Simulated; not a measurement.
**CuF: single point with HSE06 form with a typed share of exact exchange**

CuF:

```
Cu F
1.0
     2.47101    0.00000    0.00000
     0.00000    2.47101    0.00000
     0.00000    0.00000    3.41650
Cu F
1 1
Direct
  0.00000 0.00000 0.00000
  0.50000 0.50000 0.50000
```

The cell was built by a generator and needn't be a form met in nature.

```json
{
 "Program": "unnamed code",
 "Task": "single point",
 "Functional": "HSE06 form with a typed share of exact exchange",
 "Potentials or basis": "built-in PAW",
 "Cutoff": "420 eV (not typed: the program's choice for these potentials)",
 "k mesh": "6 × 6 × 4",
 "Occupations": "fermi-dirac, width 0.05 eV",
 "Spin": "no spin polarisation"
}
```

- Pressure: 2.8 GPa
- Band gap on the k mesh: none (metal or under the smearing width)

Stress tensor (GPa, compression positive):
```
 11.87   0.00   0.00
  0.00  11.87   0.00
  0.00   0.00 -15.33
```

Levels at points of the mesh, in eV from the Fermi level:
| k point | band 10 | band 11 | band 12 | band 13 | band 14 | band 15 | band 16 | band 17 |
| --- | --- | --- | --- | --- | --- | --- | --- | --- |
| (0.00, 0.00, 0.00) | -2.92 | -0.96 | -0.96 | -0.70 | -0.58 | 12.60 | 14.51 | 20.29 |
| (0.00, 0.00, -0.50) | -2.05 | -0.70 | -0.54 | -0.54 | 3.38 | 6.18 | 20.31 | 20.31 |
| (0.00, -0.50, 0.00) | -1.03 | -0.85 | -0.71 | -0.38 | 3.62 | 6.73 | 12.16 | 19.77 |
| (0.00, -0.50, -0.50) | -1.91 | -1.41 | -0.90 | -0.76 | 5.23 | 6.59 | 11.84 | 17.01 |
| (-0.50, -0.50, 0.00) | -1.86 | -1.86 | -1.18 | -0.06 | 9.23 | 9.37 | 9.37 | 14.61 |
| (-0.50, -0.50, -0.50) | -0.90 | -0.90 | -0.72 | -0.05 | 7.64 | 7.64 | 10.15 | 13.58 |

It took 9.3 s on 1 × NVIDIA H100 80GB HBM3 with 2 threads of AMD EPYC 7R13 Processor (Zen 3) (shared host), peak memory 1.7 GiB.

Caveat: the k mesh is coarse (spacing up to 0.46 Å⁻¹), so the values aren't converged, least of all with exact exchange; the pressure holds a Pulay correction of +0.6 GPa for the finite cutoff; the run has no spin polarisation; the PAW data sets come from PBE, with cores solved anew for the run's functional, which leaves a small shift of forces and pressure; the thresholds are loose for stress.
